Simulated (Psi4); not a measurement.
# CdHOF (SMILES [OH][Cd][F]) at HSE06/def2-SVP (core potential)

Aim: the energy change on altering one bond length of CdHOF at HSE06/def2-SVP (core potential), from 2 runs. 

Program for the calculation: Psi4 1.11.

1 further run of the same task is left out (it didn't finish).

## 1. The molecule

The species is CdHOF (4 atoms), meant as a singlet with charge 0. SMILES: `[OH][Cd][F]`. Geometry: relaxed at PBE0-D4/def2-TZVP.

Bond lengths: O1–Cd2 1.952 Å, Cd2–F3 1.928 Å, O1–H4 0.960 Å. Angles: O1–Cd2–F3 176.2°, Cd2–O1–H4 112.1°.

## 2. Energy and forces at HSE06/def2-SVP (core potential)

calc.dat

```
memory 1.6 GB

molecule molecule1 {
  O     -0.855700     0.706600    -0.796900
  Cd     0.572200    -0.196100     0.181200
  F      2.065500    -1.026500     1.074500
  H     -1.726600     0.455700    -0.479200
  units angstrom
  symmetry c1
}

set basis def2-SVP
set reference rks
set puream true
set e_convergence 1e-09
set d_convergence 1e-08
set scf_type pk
set dft_radial_points 99
set dft_spherical_points 590

energy_value, wavefunction = gradient('hse06', return_wfn=True)
oeprop(wavefunction, 'WIBERG_LOWDIN_INDICES', 'MULLIKEN_CHARGES', 'DIPOLE', title='HSE06')
print_variables()
```

Command:

```bash
psi4 -i calc.dat -o calc.out -n 1
```

calc.out:

```text
[...]
    !!!  WARNING: ECP capability is in beta. Please check occupations closely.  !!!
[...]
  Running in c1 symmetry.
[...]
  Nuclear repulsion =  112.371744168452153
[...]
  Multiplicity = 1
[...]
  Nalpha       = 19
  Nbeta        = 19
[...]
    Number of basis functions: 64
[...]
   @RKS iter   1:  -342.75162530799582   -8.80304e-01   1.42290e-02 DIIS/ADIIS
[...]
   @RKS iter  12:  -343.09301497777113    1.41029e-10   8.84775e-09 DIIS
[...]
    Orbital Energies [Eh]
    ---------------------
    Doubly Occupied:
       1A    -24.675853     2A    -19.179927     3A     -4.224815
       4A     -2.724408     5A     -2.723252     6A     -2.719030
       7A     -1.067169     8A     -0.947291     9A     -0.573894
      10A     -0.557860    11A     -0.556645    12A     -0.553672
      13A     -0.553661    14A     -0.429556    15A     -0.361272
      16A     -0.336046    17A     -0.334488    18A     -0.312293
      19A     -0.283604
[...]
  @RKS Final Energy:  -343.09301497777113
   => Energetics <=
    Nuclear Repulsion Energy =            112.3717441684521532
    One-Electron Energy =                -765.4077867051714748
    Two-Electron Energy =                 336.9887644605932451
    DFT Exchange-Correlation Energy =     -27.0457369016450109
    Empirical Dispersion Energy =           0.0000000000000000
    VV10 Nonlocal Energy =                  0.0000000000000000
    Total Energy =                       -343.0930149777711335
[...]
  -Total Gradient:
     Atom            X                  Y                   Z
    ------   -----------------  -----------------  -----------------
       1       -0.002823528924    -0.001978571741     0.002359420324
       2       -0.001674180485     0.001361315872    -0.001493160619
       3        0.001348142411    -0.000795864178     0.000859538462
       4        0.003134134954     0.001410918960    -0.001722745013
[...]
 Multipole Moments:
 ------------------------------------------------------------------------------------
     Multipole            Electronic (a.u.)      Nuclear  (a.u.)        Total (a.u.)
 ------------------------------------------------------------------------------------
 L = 1.  Multiply by 2.5417464519 to convert [e a0] to [Debye]
 Dipole X            :          1.2654303           -2.0732762           -0.8078460
 Dipole Y            :         -1.1007514            1.0816228           -0.0191286
 Dipole Z            :          1.2095530           -1.1585538            0.0509992
 Magnitude           :                                                    0.8096801
[...]
  Mulliken Charges: (a.u.)
   Center  Symbol    Alpha    Beta     Spin     Total
       1     O     4.24947  4.24947  0.00000 -0.49893
       2    CD     9.61370  9.61370  0.00000  0.77260
       3     F     4.72961  4.72961  0.00000 -0.45922
       4     H     0.40722  0.40722  0.00000  0.18555
   Total alpha = 19.00000, Total beta = 19.00000, Total charge =  0.00000
  Wiberg Bond Indices using Orthogonal Lowdin Orbitals:
[...]
```

It took 14 s on 1 thread of Intel Xeon 6975P-C (Granite Rapids), shared host; peak memory 0.58 GiB.

## 3. The distorted shape: a single-point energy at HSE06/def2-SVP (core potential)

cdfho.xyz

```xyz
4
CdFHO
O     -1.602334     1.121791    -1.243540
Cd    -0.174434     0.219091    -0.265440
F      2.065500    -1.026500     1.074500
H     -2.473234     0.870891    -0.925840
```

cdfho.py

```python
import psi4

psi4.set_memory(1600000000)
psi4.set_num_threads(1)
psi4.set_output_file('run.log', False)

with open('cdfho.xyz') as f:
    atoms = ''.join(f.readlines()[2:])
mol = psi4.geometry('0 1\n' + atoms + 'symmetry c1')

options = {'basis': 'def2-SVP', 'puream': True, 'e_convergence': 1e-09, 'd_convergence': 1e-08, 'scf_type': 'pk', 'dft_radial_points': 99, 'dft_spherical_points': 590}
psi4.set_options(options)

e_tot, wfn = psi4.energy("hse06", molecule=mol, return_wfn=True)
print(f'total energy {e_tot:.8f} hartree = {e_tot * 27.211386:.5f} eV')
for k, v in sorted(psi4.core.scalar_variables().items()):
    print(f'{k:45s} {v:18.10f}')
```

Command:

```bash
python cdfho.py
```

run.log:

```text
[...]
    !!!  WARNING: ECP capability is in beta. Please check occupations closely.  !!!
[...]
  Running in c1 symmetry.
[...]
  Nuclear repulsion =   93.753089230691174
[...]
  Multiplicity = 1
[...]
  Nalpha       = 19
  Nbeta        = 19
[...]
    Number of basis functions: 64
[...]
   @RKS iter   1:  -342.56014761374496   -8.02041e-01   1.51055e-02 DIIS/ADIIS
[...]
   @RKS iter  16:  -342.98612813038062    8.98126e-12   4.24771e-09 DIIS
[...]
    Orbital Energies [Eh]
    ---------------------
    Doubly Occupied:
       1A    -24.610718     2A    -19.212154     3A     -4.263672
       4A     -2.763695     5A     -2.762556     6A     -2.757725
       7A     -0.978306     8A     -0.967971     9A     -0.604998
      10A     -0.592899    11A     -0.592865    12A     -0.590743
      13A     -0.590697    14A     -0.457547    15A     -0.346358
      16A     -0.316256    17A     -0.267232    18A     -0.255027
      19A     -0.254894
[...]
  @RKS Final Energy:  -342.98612813038062
   => Energetics <=
    Nuclear Repulsion Energy =             93.7530892306911738
    One-Electron Energy =                -727.8521485671187747
    Two-Electron Energy =                 318.0982112141228413
    DFT Exchange-Correlation Energy =     -26.9852800080759074
    Empirical Dispersion Energy =           0.0000000000000000
    VV10 Nonlocal Energy =                  0.0000000000000000
    Total Energy =                       -342.9861281303806209
[...]
 Multipole Moments:
 ------------------------------------------------------------------------------------
     Multipole            Electronic (a.u.)      Nuclear  (a.u.)        Total (a.u.)
 ------------------------------------------------------------------------------------
 L = 1.  Multiply by 2.5417464519 to convert [e a0] to [Debye]
 Dipole X            :         -5.6202857            3.8300781           -1.7902076
 Dipole Y            :          2.7313193           -2.2011364            0.5301829
 Dipole Z            :         -2.9129765            2.3728608           -0.5401157
 Magnitude           :                                                    1.9436208
[...]
```

Standard output:

```text
total energy -342.98612813 hartree = -9333.12793 eV
CURRENT ENERGY                                   -342.9861281304
CURRENT REFERENCE ENERGY                         -342.9861281304
DD SOLVATION ENERGY                                 0.0000000000
DFT FUNCTIONAL TOTAL ENERGY                      -342.9861281304
DFT TOTAL ENERGY                                 -342.9861281304
DFT VV10 ENERGY                                     0.0000000000
DFT XC ENERGY                                     -26.9852800081
GRID ELECTRONS ALPHA                               18.9999982731
GRID ELECTRONS BETA                                18.9999982731
GRID ELECTRONS TOTAL                               37.9999965463
NUCLEAR REPULSION ENERGY                           93.7530892307
ONE-ELECTRON ENERGY                              -727.8521485671
PCM POLARIZATION ENERGY                             0.0000000000
PE ENERGY                                           0.0000000000
SCF ITERATION ENERGY                             -342.9861281304
SCF ITERATIONS                                     16.0000000000
SCF TOTAL ENERGY                                 -342.9861281304
TWO-ELECTRON ENERGY                               318.0982112141
XC GRID RADIAL POINTS                              99.0000000000
XC GRID SPHERICAL POINTS                          590.0000000000
XC GRID TOTAL POINTS                           224178.0000000000
```

It took 14 s on 1 thread of Intel Xeon 6975P-C (Granite Rapids), shared host; peak memory 0.56 GiB.

## 4. Summary of results

Level: HSE06/def2-SVP (core potential).

| quantity | value |
| --- | --- |
| first shape: total energy | -343.09301 Eh |
| first shape: dipole moment | 2.06 D |
| first shape: HOMO energy | -7.72 eV |
| first shape: LUMO energy | -2.03 eV |
| first shape: HOMO–LUMO gap | 5.68 eV |
| first shape: largest force on an atom | 0.215 eV/Å |
| distorted shape: total energy | -342.98613 Eh |
| distorted shape: dipole moment | 4.94 D |
| distorted shape: HOMO energy | -6.94 eV |
| distorted shape: LUMO energy | -4.31 eV |
| distorted shape: HOMO–LUMO gap | 2.63 eV |
| energy change with the Cd2–F3 bond stretched from 1.928 to 2.892 Å | 2.909 eV |

What this shows: With the Cd2–F3 bond stretched from 1.928 to 2.892 Å the energy rises by 2.91 eV (281 kJ/mol). The first shape isn't relaxed at this level, so the change isn't measured from a minimum. A restricted reference can't describe the breaking bond well at this length. Mulliken charges (first shape) run from -0.50 on O1 to +0.77 on Cd2; they depend strongly on the basis.
